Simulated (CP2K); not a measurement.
**C2H7Si2 (SMILES C=C[SiH2][SiH2]) at GFN1-xTB**

What is the energy difference between two shapes of C2H7Si2 at GFN1-xTB? 

Program for the calculation: CP2K 2026.2.

4 further runs of the same task are left out: 4 set aside as unsound or not needed.

## (1) Starting point

C2H7Si2 has 11 atoms, charge 0, and is taken as a doublet. SMILES: `C=C[SiH2][SiH2]`. The coordinates come from a GFN2-xTB relaxation.

Bond lengths: C1–C2 1.322 Å, C2–Si3 1.883 Å, Si3–Si4 2.279 Å, C1–H5 1.080 Å, C1–H6 1.079 Å, C2–H7 1.084 Å, Si3–H8 1.477 Å, Si3–H9 1.473 Å, Si4–H10 1.466 Å, Si4–H11 1.466 Å. Some angles: C1–C2–Si3 124.3°, C2–Si3–Si4 108.3°, C1–C2–H7 118.3°, Si3–C2–H7 117.4°, C2–C1–H5 123.0°, C2–C1–H6 121.4°, C2–Si3–H8 105.3°, C2–Si3–H9 108.8°, Si4–Si3–H8 118.8°, Si4–Si3–H9 109.5°.

## (2) Energy and gradient at GFN1-xTB

run.inp reads:

```
&GLOBAL
  PROJECT_NAME run
  RUN_TYPE ENERGY_FORCE
  PRINT_LEVEL MEDIUM
&END GLOBAL

&FORCE_EVAL
  METHOD QUICKSTEP
  &DFT
    MULTIPLICITY 2
    UNRESTRICTED_KOHN_SHAM T
    &QS
      METHOD XTB
      EPS_DEFAULT 1.0E-10
      &XTB
        GFN_TYPE TBLITE
        &TBLITE
          METHOD GFN1
        &END TBLITE
        CHECK_ATOMIC_CHARGES F
      &END XTB
    &END QS
    &POISSON
      PERIODIC NONE
      POISSON_SOLVER ANALYTIC
    &END POISSON
    &SCF
      SCF_GUESS ATOMIC
      EPS_SCF 1.0E-07
      MAX_SCF 150
      ADDED_MOS 4
      &DIAGONALIZATION
        ALGORITHM STANDARD
      &END DIAGONALIZATION
      &MIXING
        METHOD DIRECT_P_MIXING
        ALPHA 0.4
      &END MIXING
    &END SCF
    &PRINT
      &MOMENTS
        PERIODIC F
        REFERENCE COM
        MAX_MOMENT 1
      &END MOMENTS
      &MO ON
        ENERGIES T
        OCCUPATION_NUMBERS T
        NDIGITS 6
        &EACH
          QS_SCF 0
        &END EACH
        ADD_LAST NUMERIC
      &END MO
      &HIRSHFELD OFF
      &END HIRSHFELD
    &END PRINT
  &END DFT
  &SUBSYS
    &CELL
      ABC 12 13.9 12
      PERIODIC NONE
    &END CELL
    &COORD
      C      4.536275     9.042370     6.296405
      C      5.715115     8.596410     5.896295
      Si     6.573785     7.079290     6.607535
      Si     5.905655     5.255030     5.416465
      H      4.060735     9.913050     5.868865
      H      3.990005     8.555770     7.089485
      H      6.221015     9.128050     5.098505
      H      8.009995     7.423060     6.636255
      H      6.169145     6.921780     8.015565
      H      5.609185     5.362070     3.984435
      H      6.627445     3.986950     5.563135
    &END COORD
  &END SUBSYS
  &PRINT
    &FORCES ON
    &END FORCES
  &END PRINT
&END FORCE_EVAL
```

Started as:

```bash
$ OMP_NUM_THREADS=1 cp2k.psmp run.inp > run.out
```

Log:

```text
CP2K| version string:                                       CP2K version 2026.2
[...]
 GLOBAL| Method name                                                        CP2K
[...]
 GLOBAL| Run type                                                   ENERGY_FORCE
[...]
                             - Atoms:                                         11
[...]
                             - Spherical basis functions:                     40
[...]
 Number of electrons:                                                         12
[...]
  *** SCF run converged in    15 steps ***
[...]
  Fermi energy:                                                -0.33333206030200
[...]
 TB_DIPOLE| Moment [Debye]         -0.57065600       0.35711105      -0.01168248
 TB_DIPOLE| Derivative [a.u.]       0.00000000       0.00000000       0.00000000
[...]
 ENERGY| Total FORCE_EVAL ( QS ) energy [hartree]            -11.587621641229402
 FORCES| Atomic forces [hartree/bohr]
 FORCES|   Atom     x               y               z               |f|
 FORCES|      1 -1.35873146E-02  6.55935852E-03  3.63036401E-03   1.55183712E-02
 FORCES|      2  1.79176749E-02 -1.20276252E-02 -3.29130100E-04   2.15827517E-02
 FORCES|      3  5.62983593E-03  8.60844958E-04  1.75843415E-03   5.96055344E-03
 FORCES|      4 -5.16173123E-03 -1.20693451E-03  3.89482008E-03   6.57797717E-03
 FORCES|      5 -2.28907055E-03  2.60809535E-03 -9.50703906E-04   3.59803325E-03
 FORCES|      6 -3.60209282E-03 -4.38514609E-04  2.65753254E-03   4.49776021E-03
 FORCES|      7  3.76163793E-04  5.46271627E-03 -5.36118077E-03   7.66322566E-03
 FORCES|      8 -3.82372150E-03 -3.88124485E-04  1.74067060E-03   4.21917301E-03
 FORCES|      9  1.38572830E-03  3.37837480E-04 -3.29982941E-03   3.59489238E-03
 FORCES|     10  2.24303263E-03 -1.03798118E-03 -6.80192469E-04   2.56344731E-03
 FORCES|     11  9.11495100E-04 -7.29672564E-04 -3.06078474E-03   3.27591950E-03
 FORCES| Sum    -1.24032729E-16 -3.96817995E-17 -1.84748050E-16
 FORCES| Total atomic force                                       2.26032310E-16
[...]
```

Run time: 0.3 s. Hardware: 1 thread of Arm Neoverse V1, shared host.

## (3) The distorted shape, same level

molecule.inp reads:

```
&GLOBAL
   PROJECT molecule
   RUN_TYPE ENERGY_FORCE
   PRINT_LEVEL MEDIUM
&END GLOBAL

&FORCE_EVAL
   METHOD QS
   &DFT
      MULTIPLICITY 2
      UKS T
      &QS
         METHOD XTB
         EPS_DEFAULT 1.0E-10
         &XTB
            GFN_TYPE TBLITE
            &TBLITE
               METHOD GFN1
            &END TBLITE
            CHECK_ATOMIC_CHARGES F
         &END XTB
      &END QS
      &POISSON
         PERIODIC NONE
         POISSON_SOLVER ANALYTIC
      &END POISSON
      &SCF
         SCF_GUESS ATOMIC
         EPS_SCF 1.0E-07
         MAX_SCF 150
         ADDED_MOS 4
         &DIAGONALIZATION
            ALGORITHM STANDARD
         &END DIAGONALIZATION
         &MIXING
            METHOD DIRECT_P_MIXING
            ALPHA 0.4
         &END MIXING
      &END SCF
      &PRINT
         &MOMENTS
            PERIODIC F
            REFERENCE COM
            MAX_MOMENT 1
         &END MOMENTS
         &MO ON
            ENERGIES T
            OCCUPATION_NUMBERS T
            NDIGITS 6
            &EACH
               QS_SCF 0
            &END EACH
            ADD_LAST NUMERIC
         &END MO
         &HIRSHFELD OFF
         &END HIRSHFELD
      &END PRINT
   &END DFT
   &SUBSYS
      &CELL
         ABC 12 13.9 12
         PERIODIC NONE
      &END CELL
      &COORD
         C      4.546783     9.045580     6.291969
         C      5.765459     8.593821     5.890645
         Si     6.596062     7.095981     6.622936
         Si     5.920549     5.267421     5.415395
         H      4.044108     9.902758     5.886275
         H      3.992458     8.549582     7.067592
         H      6.200960     9.129768     5.060075
         H      8.007542     7.400418     6.654713
         H      6.176958     6.943795     7.991421
         H      5.629135     5.351687     4.008579
         H      6.634113     3.997242     5.563378
      &END COORD
   &END SUBSYS
   &PRINT
      &FORCES ON
      &END FORCES
   &END PRINT
&END FORCE_EVAL
```

Started as:

```bash
$ OMP_NUM_THREADS=1 cp2k.psmp molecule.inp > molecule.out
```

Log:

```text
CP2K| version string:                                       CP2K version 2026.2
[...]
 GLOBAL| Method name                                                        CP2K
[...]
 GLOBAL| Run type                                                   ENERGY_FORCE
[...]
                             - Atoms:                                         11
[...]
                             - Spherical basis functions:                     40
[...]
 Number of electrons:                                                         12
[...]
  *** SCF run converged in    15 steps ***
[...]
  Fermi energy:                                                -0.33232462199918
[...]
 TB_DIPOLE| Moment [Debye]         -0.58118542       0.45776069       0.00721177
 TB_DIPOLE| Derivative [a.u.]       0.00000000       0.00000000       0.00000000
[...]
 ENERGY| Total FORCE_EVAL ( QS ) energy [hartree]            -11.586742716621259
 FORCES| Atomic forces [hartree/bohr]
 FORCES|   Atom     x               y               z               |f|
 FORCES|      1  1.92340343E-02 -1.05949005E-02 -4.14062059E-03   2.23460227E-02
 FORCES|      2 -2.47490775E-02  7.76123609E-03  6.96839580E-03   2.68572553E-02
 FORCES|      3 -1.74183504E-06 -6.49998433E-03 -9.71998204E-03   1.16930685E-02
 FORCES|      4 -2.95085492E-03  7.42190247E-04  1.40504051E-02   1.43761008E-02
 FORCES|      5 -6.48191650E-04  5.50115620E-03 -5.91387750E-03   8.10288955E-03
 FORCES|      6 -2.37791264E-03 -2.53095344E-03  6.66994144E-03   7.51986121E-03
 FORCES|      7  5.23990151E-03  5.50309938E-03 -4.95541039E-03   9.07175632E-03
 FORCES|      8  6.28448811E-03  1.99422504E-03  1.96958558E-03   6.88120569E-03
 FORCES|      9 -1.88345252E-03 -5.08314121E-04  7.19625699E-03   7.45599700E-03
 FORCES|     10  2.61915683E-04  9.74352720E-05 -9.56338870E-03   9.56747076E-03
 FORCES|     11  1.59089140E-03 -1.46518988E-03 -2.56130568E-03   3.35231318E-03
 FORCES| Sum    -2.10335221E-16 -1.63714528E-16 -2.16840434E-18
 FORCES| Total atomic force                                       2.66548408E-16
[...]
```

Run time: 0.3 s. Hardware: 1 thread of Arm Neoverse V1, shared host.

## (4) What came out

Level: GFN1-xTB.

| quantity | value |
| --- | --- |
| first shape: total energy | -11.58762 Eh |
| first shape: dipole moment (from atomic charges alone) | 0.67 D |
| first shape: HOMO energy (highest over α and β) | -9.32 eV |
| first shape: LUMO energy (lowest over α and β) | -8.82 eV |
| first shape: largest force on an atom | 1.110 eV/Å |
| distorted shape: total energy | -11.58674 Eh |
| distorted shape: dipole moment (from atomic charges alone) | 0.74 D |
| distorted shape: HOMO energy (highest over α and β) | -9.30 eV |
| distorted shape: LUMO energy (lowest over α and β) | -8.79 eV |
| distorted shape: largest force on an atom | 1.381 eV/Å |
| energy change with the atoms displaced | 0.024 eV |

In words: With the atoms displaced the energy rises by 0.02 eV (0.6 kcal/mol). The first shape isn't relaxed at this level, so the change isn't measured from a minimum. The largest force (first shape) is 1.11 eV/Å: the shape isn't a stationary point for this species at this level. The dipole (first shape) comes from point charges on the atoms alone, without atomic dipoles, so it is partial. The dipole (distorted shape) comes from point charges on the atoms alone, without atomic dipoles, so it is partial.
